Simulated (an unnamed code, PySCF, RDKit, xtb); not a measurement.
# CH6OSiTe: from the formula to a structure

Given the formula CH6OSiTe and nothing else, which arrangement of the atoms is the most stable in the gas at 200 K, and what are its properties?

The funnel: GFN2-xTB relaxations, single points with a density functional, relaxations at PBE-D3(BJ)/def2-SVP, harmonic vibrations, and a last energy at a higher level. All values are calculated.

3 further runs of the same task are left out: 3 set aside as unsound or not needed.

## Step 1: Drawing up candidates

A program enumerates the bonding patterns with one Lewis structure each (two rings at most, one unusual centre or charged pair), with their diastereomers. O–O, O–halogen and N–halogen bonds and N–N–N chains are not drawn. That gives 52 candidates.

c039 OC[SiH2][TeH]; c047 O=[TeH]C[SiH3]; c055 OC[Te][SiH3]; c075 O/[TeH]=C/[SiH3]; c101 O[Te@@H]1C[SiH2]1; c106 C/[TeH]=[SiH]/O; c112 C=[TeH]O[SiH3]; c145 C[Te@H](=O)=[SiH2]; c171 C[Te@@H]1O[SiH2]1; c186 C=[TeH][SiH2]O; c204 [SiH3][Te@@H]1CO1; c216 C[OH+][SiH-][TeH]; c242 C/[TeH]=[SiH]\O; c254 O/[TeH]=C\[SiH3]; c301 C/[SiH]=[TeH]/O; c337 CO[SiH2][TeH]; c349 C[Te](=O)[SiH3]; c357 O[Te]C[SiH3]; c384 [SiH3]OC[TeH]; c399 C[O+]([SiH2-])[TeH]; c423 C[Te][SiH2]O; c457 [SiH3]CO[TeH]; c475 C[Si@H](O)[TeH]; c499 C=[Si@H-](O)[TeH2+]; c553 [SiH2-][OH+]C[TeH]; c571 C[Te]O[SiH3]; c575 C[SiH2][TeH]=O; c614 C[Te][SiH-][OH2+]; c617 O/C=[TeH]/[SiH3]; c629 C[Si-](O)[TeH2+]; c649 C/[SiH]=[TeH]\O; c704 C[SiH-][OH+][TeH]; c708 C[Te](O)=[SiH2]; c709 C=[Te@H](O)=[SiH2]; c717 C[Te][OH+][SiH2-]; c742 O[SiH2]C[TeH]; c815 OC[TeH]=[SiH2]; c824 OC[SiH-][TeH2+]; c829 C#[Te@H](O)[SiH3]; c830 CO[TeH]=[SiH2]; and 12 more.

Candidates are built by distance geometry, with a force field where one applies, in up to four conformers (letters a to d). 2 starts with atoms placed at random are added, to find patterns that the rules miss.

## Step 2: Cheap relaxation of all starts

All 78 starts are relaxed the same way. One of them, c349a (enumerated, embedded by distance geometry and UFF), in full:

Contents of start.xyz:

```xyz
10
c349a
C      0.874670     2.157448    -0.499025
O      1.168503     0.364867     1.588605
Si     0.737061    -1.057611    -1.129567
Te     2.150835     0.557890     0.130375
H      1.133824     3.082973     0.062886
H     -0.151854     1.911960    -0.286129
H      1.048067     2.344920    -1.599209
H      0.960347    -0.917519    -2.585837
H     -0.662654    -0.841052    -0.802692
H      1.079479    -2.452281    -0.725677
```

Command:

```console
$ xtb start.xyz --gfn 2 --opt
```

Standard output, shortened:

```text
* xtb version 6.7.1
[...]
          :  # basis functions                  34          :
[...]
          :  # electrons                        26          :
[...]
          :  Hamiltonian                  GFN2-xTB          :
[...]
          :  net charge                          0          :
          :  unpaired electrons                  0          :
[...]
   *** convergence criteria satisfied after 15 iterations ***
[...]
   *** GEOMETRY OPTIMIZATION CONVERGED AFTER 14 ITERATIONS ***
[...]
   *** convergence criteria satisfied after 3 iterations ***
[...]
         ::                     SUMMARY                     ::
         :::::::::::::::::::::::::::::::::::::::::::::::::::::
         :: total energy             -14.068529710254 Eh    ::
         :: gradient norm              0.000669551963 Eh/a0 ::
         :: HOMO-LUMO gap              3.720877476941 eV    ::
         ::.................................................::
         :: SCC energy               -14.167145508448 Eh    ::
         :: -> isotropic ES            0.055602425500 Eh    ::
         :: -> anisotropic ES          0.006330733258 Eh    ::
         :: -> anisotropic XC         -0.004239771749 Eh    ::
         :: -> dispersion             -0.006826584786 Eh    ::
         :: repulsion energy           0.098615798194 Eh    ::
         :: add. restraining           0.000000000000 Eh    ::
         :: total charge              -0.000000000000 e     ::
         :::::::::::::::::::::::::::::::::::::::::::::::::::::
[...]
        13        2.0000           -0.3712822             -10.1031 (HOMO)
        14                         -0.2345425              -6.3822 (LUMO)
[...]
     #   Z          covCN         q      C6AA      α(0)
     1   6 C        3.668    -0.136    23.398     6.935
     2   8 O        0.795    -0.440    22.536     6.363
     3  14 Si       3.666     0.440    98.884    19.058
     4  52 Te       2.598     0.189   406.642    37.270
     5   1 H        0.926     0.041     2.430     2.438
     6   1 H        0.926     0.052     2.301     2.372
     7   1 H        0.926     0.033     2.546     2.495
     8   1 H        0.918    -0.079     4.874     3.453
     9   1 H        0.919    -0.040     3.861     3.073
    10   1 H        0.919    -0.059     4.324     3.252
[...]
     #   Z sym  total        # sym  WBO       # sym  WBO       # sym  WBO
 ---------------------------------------------------------------------------
     1   6 C    3.991 --     5 H    0.988     7 H    0.987     6 H    0.980
                             4 Te   0.942
     2   8 O    2.068 --     4 Te   1.907
     3  14 Si   3.512 --     8 H    0.892    10 H    0.891     9 H    0.881
                             4 Te   0.767
     4  52 Te   3.761 --     2 O    1.907     1 C    0.942     3 Si   0.767
     5   1 H    0.998 --     1 C    0.988
     6   1 H    0.997 --     1 C    0.980
     7   1 H    0.999 --     1 C    0.987
     8   1 H    0.994 --     3 Si   0.892
     9   1 H    0.998 --     3 Si   0.881
    10   1 H    0.996 --     3 Si   0.891
 ---------------------------------------------------------------------------
[...]
molecular dipole:
                 x           y           z       tot (Debye)
 q only:       -0.093      -0.489      -1.848
   full:        0.312       0.149      -2.071       5.336
molecular quadrupole (traceless):
[...]
          | TOTAL ENERGY              -14.068529710254 Eh   |
          | GRADIENT NORM               0.000669551963 Eh/α |
          | HOMO-LUMO GAP               3.720877476941 eV   |
           -------------------------------------------------
[...]
```

## Step 3: The minima found

78 of the 78 relaxations converged; 5 ended on a minimum already found. 73 distinct structures remain, the lowest 22 here:

| label | start | SMILES after | spin | energy (kcal/mol) | note |
| --- | --- | --- | --- | --- | --- |
| c337b | drawn | CO[SiH2][TeH] | singlet | 0.0 |  |
| c337a | drawn | CO[SiH2][TeH] | singlet | 0.7 |  |
| c704a | drawn | C[Si@H](O)[TeH] | singlet | 2.7 | bonds changed |
| c423b | drawn | C[Te][SiH2]O | singlet | 3.5 |  |
| c475a | drawn | C[Si@H](O)[TeH] | singlet | 4.1 |  |
| c423a | drawn | C[Te][SiH2]O | singlet | 4.6 |  |
| c186a | drawn | [CH3][TeH][SiH2][O] ‡ | singlet | 6.0 | bonds changed |
| c996a | drawn | [CH3][SiH]([O])[TeH2] ‡ | singlet | 7.8 |  |
| c571a | drawn | C[Te]O[SiH3] | singlet | 9.5 |  |
| c900a | drawn | C[SiH2]O[TeH] | singlet | 10.1 |  |
| c900b | drawn | C[SiH2]O[TeH] | singlet | 10.3 |  |
| c384b | drawn | [SiH3]OC[TeH] | singlet | 11.7 |  |
| c384a | drawn | [SiH3]OC[TeH] | singlet | 12.6 |  |
| c742b | drawn | O[SiH2]C[TeH] | singlet | 18.2 |  |
| c742a | drawn | O[SiH2]C[TeH] | singlet | 18.4 |  |
| c850a | drawn | CO[Te][SiH3] | singlet | 31.6 |  |
| c987b | drawn | C[SiH2][Te]O | singlet | 32.2 |  |
| c987a | drawn | C[SiH2][Te]O | singlet | 32.3 |  |
| c978b | drawn | [CH3][O][SiH][TeH2] ‡ | singlet | 35.0 |  |
| c629a | drawn | [CH3][Si]([OH])[TeH2] ‡ | singlet | 35.2 |  |
| c629b | drawn | [CH3][Si]([OH])[TeH2] ‡ | singlet | 36.0 |  |
| c978a | drawn | [CH3][O][SiH][TeH2] ‡ | singlet | 36.0 |  |

‡ marks the bonded skeleton alone, with all bonds drawn single: no Lewis structure was assigned that passes a check against the bond lengths.

## Step 4: Screening with a density functional

A choice of the minima (the low ones first, few conformers of a pattern, up to a cap) and the lowest that fell apart get a single point at r2SCAN-D4/def2-SVP on the tight-binding geometry, and one at HF/STO-3G for comparison. The lowest singlets are also tried as triplets at the same geometry (label ending in t). The first, c337b:

Contents of input.yaml:

```yaml
crystal:
  periodic: [false, false, false]
  atoms:
    - symbol: C
      position_ang: [-2.278930, 0.393141, -0.413765]
    - symbol: O
      position_ang: [-1.253064, -0.538451, -0.486377]
    - symbol: Si
      position_ang: [0.300085, -0.362618, -0.055779]
    - symbol: Te
      position_ang: [1.198306, 1.634768, -1.229493]
    - symbol: H
      position_ang: [-2.586017, 0.548534, 0.623768]
    - symbol: H
      position_ang: [-3.127544, 0.013005, -0.984604]
    - symbol: H
      position_ang: [-1.973950, 1.357550, -0.832661]
    - symbol: H
      position_ang: [0.433934, -0.218877, 1.395685]
    - symbol: H
      position_ang: [0.795242, -1.645644, -0.520610]
    - symbol: H
      position_ang: [2.651648, 1.495863, -0.481544]
basis:
  gaussian: {orbitals: def2-SVP}
hamiltonian: {xc: r2scan, dispersion: d4}
scf: {lower_state_search: off}
```

Command:

```console
$ dft run input.yaml --threads 2 --pin off --max-ram 4350MiB --events-out events.jsonl --progress --plain --runs-dir runs
```

Standard output, shortened:

```text
Warning: RAYON_NUM_THREADS=2 ignored (pool sized by the plan → 2); use --threads N
Functional definition: r2SCAN
  name "r2SCAN"
[...]
1165 factors; their error is unknown
[...]
mean field -18348.89430418 eV, -674.3094283512 hartree, gradient 5.4e-6 eV, S^2 0.000000; 0 other end points of the search recorded, 0 dependent functions left out
reference -18348.89431448 eV, -674.3094287297 hartree; 29, 29 occupied and 73, 73 virtual orbitals, 1165 factors
Total energy: -18348.95082380 eV, -674.3115054090 hartree
Checks for a lower state left out: stability, starts, cluster_reference, orbital_swaps, neighbouring_geometries, increment
```

Wall time 3 s (2 threads of Intel Xeon at 2.50GHz (Skylake/Cascade Lake), shared host).

Relative energies in kcal/mol, each column from its lowest structure that stays in one piece:

```csv
label,SMILES,spin,GFN2-xTB,HF/STO-3G,r2SCAN-D4/def2-SVP
c475a,C[Si@H](O)[TeH],singlet,4.1,0.0,0.0
c704a,C[Si@H](O)[TeH],singlet,2.7,1.5,1.7
c423a,C[Te][SiH2]O,singlet,4.6,8.4,11.7
c423b,C[Te][SiH2]O,singlet,3.5,10.3,14.5
c337a,CO[SiH2][TeH],singlet,0.7,11.4,23.4
c337b,CO[SiH2][TeH],singlet,0.0,12.4,23.7
c742a,O[SiH2]C[TeH],singlet,18.4,29.0,26.4
c742b,O[SiH2]C[TeH],singlet,18.2,28.8,26.5
c900a,C[SiH2]O[TeH],singlet,10.1,32.9,34.5
c900b,C[SiH2]O[TeH],singlet,10.3,33.4,35.6
c571a,C[Te]O[SiH3],singlet,9.5,40.3,44.1
c384b,[SiH3]OC[TeH],singlet,11.7,36.8,46.5
c384a,[SiH3]OC[TeH],singlet,12.6,37.6,49.1
c996a,[CH3][SiH]([O])[TeH2] ‡,singlet,7.8,103.6,50.3
c186a,[CH3][TeH][SiH2][O] ‡,singlet,6.0,107.2,55.0
c499a,C=[SiH]O.[TeH2],singlet,54.6,127.7,71.7
c475at,C[Si@H](O)[TeH],triplet,–,–,94.8
c423at,C[Te][SiH2]O,triplet,–,–,99.7
```

‡ marks the bonded skeleton alone, with all bonds drawn single: no Lewis structure was assigned that passes a check against the bond lengths.

## Step 5: Refinement at PBE-D3(BJ)/def2-SVP

4 candidates are relaxed at PBE-D3(BJ)/def2-SVP (chosen among the lowest in one piece). The first, c475a:

Contents of input.yaml:

```yaml
crystal:
  periodic: [false, false, false]
  atoms:
    - {symbol: C, position_ang: [-3.512108, 1.335212, 0.448501]}
    - {symbol: O, position_ang: [-1.894644, -0.169196, -1.435872]}
    - {symbol: Si, position_ang: [-2.139847, 1.337530, -0.863556]}
    - {symbol: Te, position_ang: [-0.041665, 2.380511, 0.003405]}
    - {symbol: H, position_ang: [-3.764921, 2.345003, 0.754193]}
    - {symbol: H, position_ang: [-4.413858, 0.869903, 0.060979]}
    - {symbol: H, position_ang: [-3.215174, 0.788390, 1.340743]}
    - {symbol: H, position_ang: [-2.525216, 2.040959, -2.073667]}
    - {symbol: H, position_ang: [-1.515818, -0.860306, -0.900311]}
    - {symbol: H, position_ang: [0.086390, 1.234113, 1.187343]}
basis:
  gaussian:
    orbitals: def2-SVP
hamiltonian:
  xc: pbe
  dispersion: d3bj
scf:
  lower_state_search: off
relax:
  f_tol: 0.003
```

Command:

```console
$ dft run input.yaml --threads 2 --pin off --max-ram 4350MiB --events-out events.jsonl --progress --plain --runs-dir runs
```

Standard output, shortened:

```text
Warning: RAYON_NUM_THREADS=2 ignored (pool sized by the plan → 2); use --threads N
[...]
Functional definition: PBE
  name "PBE"
[...]
1165 factors; their error is unknown
[...]
mean field -18341.23075752 eV, -674.0277982060 hartree, gradient 1.3e-6 eV, S^2 0.000000; 0 other end points of the search recorded, 0 dependent functions left out
[...]
reference -18341.23079245 eV, -674.0277994898 hartree; 29, 29 occupied and 73, 73 virtual orbitals, 1165 factors
relax step   1: F+E_penalty+E_count = -18341.46895350 eV  Δ(F+E_penalty+E_count) = +0.000e0 eV  max|allowed force component| = 1.127e0 eV/Å  Δτ_max = 0.0000 Å  (19 SCF iters, accepted)
[...]
relax step   4: F+E_penalty+E_count = -18341.60327907 eV  Δ(F+E_penalty+E_count) = -4.535e-3 eV  max|allowed force component| = 5.988e-1 eV/Å  Δτ_max = 0.1693 Å  (20 SCF iters, accepted)
[...]
Atom 1 at    -2.027760    -0.299502    -1.583332 Å, force     0.000116    -0.000377    -0.000418 eV/Å
Atom 2 at    -2.170978     1.242352    -0.922024 Å, force     0.000036     0.000093    -0.000678 eV/Å
Atom 3 at     0.066005     2.098453    -0.072992 Å, force    -0.000086    -0.000171    -0.000198 eV/Å
Atom 4 at    -3.557969     2.370175     0.818161 Å, force     0.000178    -0.000145    -0.000028 eV/Å
Atom 5 at    -4.399022     0.930809     0.133082 Å, force     0.000439    -0.000013     0.000034 eV/Å
Atom 6 at    -3.094476     0.716551     1.350584 Å, force    -0.000024    -0.000017    -0.000013 eV/Å
Atom 7 at    -2.576780     2.120460    -2.067059 Å, force     0.000278    -0.000001     0.000417 eV/Å
Atom 8 at    -1.396808    -0.875223    -1.115865 Å, force    -0.000017     0.000248     0.000209 eV/Å
Atom 9 at    -0.357878     1.675208     1.499357 Å, force    -0.000047     0.000160     0.000095 eV/Å
Dipole moment:    -0.119885    -0.138702     0.277734 e Å
Checks for a lower state left out: stability, starts, cluster_reference, orbital_swaps, neighbouring_geometries, increment
```

Run time: 44 s. Hardware: 2 threads of Intel Xeon at 2.50GHz (Skylake/Cascade Lake), shared host.

Energy change by step (eV): 0.0000, -0.1039, -0.1298, -0.1343, -0.1604, -0.1673, -0.1704, -0.1778, -0.1765, -0.1797, -0.1799, -0.1800, -0.1800, -0.1800, -0.1800.

After the run. Bond lengths: C1–Si3 1.882 Å, O2–Si3 1.684 Å, Si3–Te4 2.541 Å, C1–H5 1.108 Å, C1–H6 1.110 Å, C1–H7 1.109 Å, Si3–H8 1.499 Å, O2–H9 0.974 Å, Te4–H10 1.683 Å. Some angles: C1–Si3–O2 112.9°, C1–Si3–Te4 108.7°, O2–Si3–Te4 111.4°, C1–Si3–H8 111.4°, O2–Si3–H8 105.0°, Te4–Si3–H8 107.2°, Si3–C1–H5 110.4°, Si3–C1–H6 109.6°, Si3–C1–H7 111.4°, Si3–O2–H9 114.1°.

## Step 6: The relaxed candidates

```csv
label,spin,r2SCAN-D4/def2-SVP (kcal/mol),"PBE-D3(BJ)/def2-SVP, relaxed (kcal/mol)",time
c704a,singlet,1.7,0.0,84 s
c475a,singlet,0.0,0.4,44 s
c423a,singlet,11.7,11.2,37 s
c423b,singlet,14.5,12.3,2.6 min
```

c704a: Bond lengths: C1–Si3 1.872 Å, O2–Si3 1.684 Å, Si3–Te4 2.543 Å, C1–H5 1.109 Å, C1–H6 1.108 Å, C1–H7 1.108 Å, Si3–H8 1.507 Å, O2–H9 0.974 Å, Te4–H10 1.681 Å. Some angles: C1–Si3–O2 106.0°, C1–Si3–Te4 109.9°, O2–Si3–Te4 111.8°, C1–Si3–H8 112.1°, O2–Si3–H8 111.8°, Te4–Si3–H8 105.3°, Si3–C1–H5 109.8°, Si3–C1–H6 110.9°, Si3–C1–H7 110.6°, Si3–O2–H9 114.2°.

c475a: Bond lengths: C1–Si3 1.882 Å, O2–Si3 1.684 Å, Si3–Te4 2.541 Å, C1–H5 1.108 Å, C1–H6 1.110 Å, C1–H7 1.109 Å, Si3–H8 1.499 Å, O2–H9 0.974 Å, Te4–H10 1.683 Å. Some angles: C1–Si3–O2 112.9°, C1–Si3–Te4 108.7°, O2–Si3–Te4 111.4°, C1–Si3–H8 111.4°, O2–Si3–H8 105.0°, Te4–Si3–H8 107.2°, Si3–C1–H5 110.4°, Si3–C1–H6 109.6°, Si3–C1–H7 111.4°, Si3–O2–H9 114.1°.

c423a: Bond lengths: O2–Si3 1.687 Å, C1–Te4 2.194 Å, Si3–Te4 2.511 Å, C1–H5 1.105 Å, C1–H6 1.105 Å, C1–H7 1.104 Å, Si3–H8 1.508 Å, Si3–H9 1.499 Å, O2–H10 0.975 Å. Some angles: O2–Si3–Te4 110.8°, C1–Te4–Si3 91.2°, O2–Si3–H8 114.0°, O2–Si3–H9 103.8°, Te4–Si3–H8 105.5°, Te4–Si3–H9 112.5°, Si3–O2–H10 113.1°, Te4–C1–H5 107.3°, Te4–C1–H6 108.1°, Te4–C1–H7 109.7°.

c423b: Bond lengths: O2–Si3 1.683 Å, C1–Te4 2.192 Å, Si3–Te4 2.518 Å, C1–H5 1.105 Å, C1–H6 1.104 Å, C1–H7 1.105 Å, Si3–H8 1.497 Å, Si3–H9 1.510 Å, O2–H10 0.974 Å. Some angles: O2–Si3–Te4 115.0°, C1–Te4–Si3 94.1°, O2–Si3–H8 104.6°, O2–Si3–H9 112.4°, Te4–Si3–H8 109.3°, Te4–Si3–H9 104.6°, Si3–O2–H10 114.2°, Te4–C1–H5 106.8°, Te4–C1–H6 110.1°, Te4–C1–H7 108.9°.

## Step 7: Harmonic analysis of the finalists

The lowest few in one piece go on as finalists (c423b drops out). Harmonic vibrations at PBE-D3(BJ)/def2-SVP test each finalist and give the zero-point energy and the thermal terms. The first, c704a:

Contents of input.yaml:

```yaml
basis:
  gaussian:
    orbitals: def2-SVP
crystal:
  periodic: [false, false, false]
  atoms:
    - {symbol: C, position_ang: [0.378554, 1.771513, -1.415992]}
    - {symbol: O, position_ang: [0.191979, 0.582780, 1.158632]}
    - {symbol: Si, position_ang: [1.065870, 0.456246, -0.274806]}
    - {symbol: Te, position_ang: [0.808225, -1.838012, -1.340940]}
    - {symbol: H, position_ang: [0.417689, 2.760756, -0.915287]}
    - {symbol: H, position_ang: [-0.678390, 1.558709, -1.672861]}
    - {symbol: H, position_ang: [0.967262, 1.821761, -2.352861]}
    - {symbol: H, position_ang: [2.545754, 0.622745, -0.045010]}
    - {symbol: H, position_ang: [0.285002, -0.184144, 1.751388]}
    - {symbol: H, position_ang: [2.313533, -2.297193, -0.751357]}
hamiltonian:
  xc: {name: PBE}
  dispersion: d3bj
scf:
  lower_state_search: off
phonons: {}
```

Command:

```console
$ dft run input.yaml --threads 2 --pin off --max-ram 4350MiB --events-out events.jsonl --progress --plain --runs-dir runs
```

Standard output, shortened:

```text
Warning: RAYON_NUM_THREADS=2 ignored (pool sized by the plan → 2); use --threads N
[... 2 set-up lines as earlier in the session ...]
[...]
1165 factors; their error is unknown
[...]
mean field -18341.42920294 eV, -674.0350909408 hartree, gradient 2.6e-6 eV, S^2 0.000000; 0 other end points of the search recorded, 0 dependent functions left out
[...]
reference -18341.42923905 eV, -674.0350922679 hartree; 29, 29 occupied and 73, 73 virtual orbitals, 1165 factors
[...]
1165 factors; their error is unknown
mean field -18341.42904411 eV, -674.0350851037 hartree, gradient 1.4e-6 eV, S^2 0.000000; 0 other end points of the search recorded, 0 dependent functions left out
[...]
reference -18341.42908021 eV, -674.0350864307 hartree; 29, 29 occupied and 73, 73 virtual orbitals, 1165 factors
[...]
1165 factors; their error is unknown
[...]
Atom 3 at     0.808225    -1.838012    -1.340940 Å, force    -0.001147     0.000386    -0.001058 eV/Å
Atom 4 at     0.417689     2.760756    -0.915287 Å, force     0.000043     0.000014     0.000074 eV/Å
Atom 5 at    -0.678390     1.558709    -1.672861 Å, force     0.000770    -0.000511     0.000209 eV/Å
Atom 6 at     0.967262     1.821761    -2.352861 Å, force     0.000332    -0.000424     0.000224 eV/Å
Atom 7 at     2.545754     0.622745    -0.045010 Å, force    -0.000371    -0.000334     0.000154 eV/Å
Atom 8 at     0.285002    -0.184144     1.751388 Å, force    -0.000180    -0.000090     0.000629 eV/Å
Atom 9 at     2.313533    -2.297193    -0.751357 Å, force     0.000731     0.000218     0.000707 eV/Å
Dipole moment:     0.068332     0.054793     0.083690 e Å
Vibrations: 81.09 143.40 150.08 166.00 241.95 278.66 329.26 520.42 635.28 702.79 724.14 790.94 836.06 843.13 900.66 1217.39 1374.96 1379.33 2062.91 2141.79 2981.38 3081.30 3094.15 3753.86 cm⁻¹, zero-point energy 1.762494 eV
Checks for a lower state left out: stability, starts, cluster_reference, orbital_swaps, neighbouring_geometries, increment
```

It took 2.1 min on 2 threads of Intel Xeon at 2.50GHz (Skylake/Cascade Lake), shared host.

## Step 8: Zero-point energy and free-energy terms

At 200 K and 1 atm, ideal gas, rigid rotor and harmonic oscillator:

| label | SMILES | spin | point group | lowest mode (cm⁻¹) | zero-point (kcal/mol) | G − E (kcal/mol) |
| --- | --- | --- | --- | --- | --- | --- |
| c704a | C[Si@H](O)[TeH] | singlet | C1 | 81 | 40.6 | 27.7 |
| c475a | C[Si@H](O)[TeH] | singlet | C1 | 79 | 40.5 | 27.5 |
| c423a | C[Te][SiH2]O | singlet | C1 | 62 | 41.8 | 28.8 |

Chiral structures get −RT ln 2 for their mirror image.

## Step 9: Last filter: a higher level

Single points at CCSD(T)/def2-SVP + MP2/def2-TZVPP - MP2/def2-SVP on the refined geometries decide the order.

c704a, CCSD(T)/def2-SVP:

input.yaml, as its differences from that of step 7:

```diff
@@ -1,4 +1 @@
-basis:
-  gaussian:
-    orbitals: def2-SVP
 crystal:
@@ -16,7 +13,7 @@
     - {symbol: H, position_ang: [2.313533, -2.297193, -0.751357]}
-hamiltonian:
-  xc: {name: PBE}
-  dispersion: d3bj
-scf:
-  lower_state_search: off
-phonons: {}
+basis:
+  gaussian:
+    orbitals: def2-SVP
+correlation:
+  method: ccsd_t
+  frozen_orbitals: {Te: 4, C: 1, Si: 5, O: 1, H: 0}
```

Command:

```console
$ dft run input.yaml --threads 2 --pin off --max-ram 4350MiB --events-out events.jsonl --progress --plain --runs-dir runs
```

Standard output, shortened:

```text
Warning: RAYON_NUM_THREADS=2 ignored (pool sized by the plan → 2); use --threads N
Functional definition: HF
  name "HF"
[...]
1087 factors; integrals over basis functions are off by at most 1.2e-3 eV
[...]
mean field -18287.09302994 eV, -672.0382734135 hartree, gradient 1.6e-6 eV, S^2 0.000000; 0 other end points of the search recorded, 0 dependent functions left out
11 core orbitals not correlated: weight in the atoms' cores, before any rotation towards them, 1.000 or more for the frozen orbitals, at most 0.000 for the correlated occupied ones
reference -18287.09302994 eV, -672.0382734135 hartree; 18, 18 occupied and 73, 73 virtual orbitals, 1087 factors
second order -15.07785950 eV of doubles, -0.00000000 eV of singles
cycle   1  -15.83624082 eV  change   -7.6e-1 eV  update   9.3e-2
[...]
cycle   9  -16.34187425 eV  change   -8.2e-6 eV  update   2.0e-5
perturbative correction -0.42960008 eV, -0.0157875116 hartree
Total energy: -18303.86450427 eV, -672.6546137270 hartree
```

Run time: 18 s. Hardware: 2 threads of Intel Xeon at 2.50GHz (Skylake/Cascade Lake), shared host.

[end of part 1 of 2]
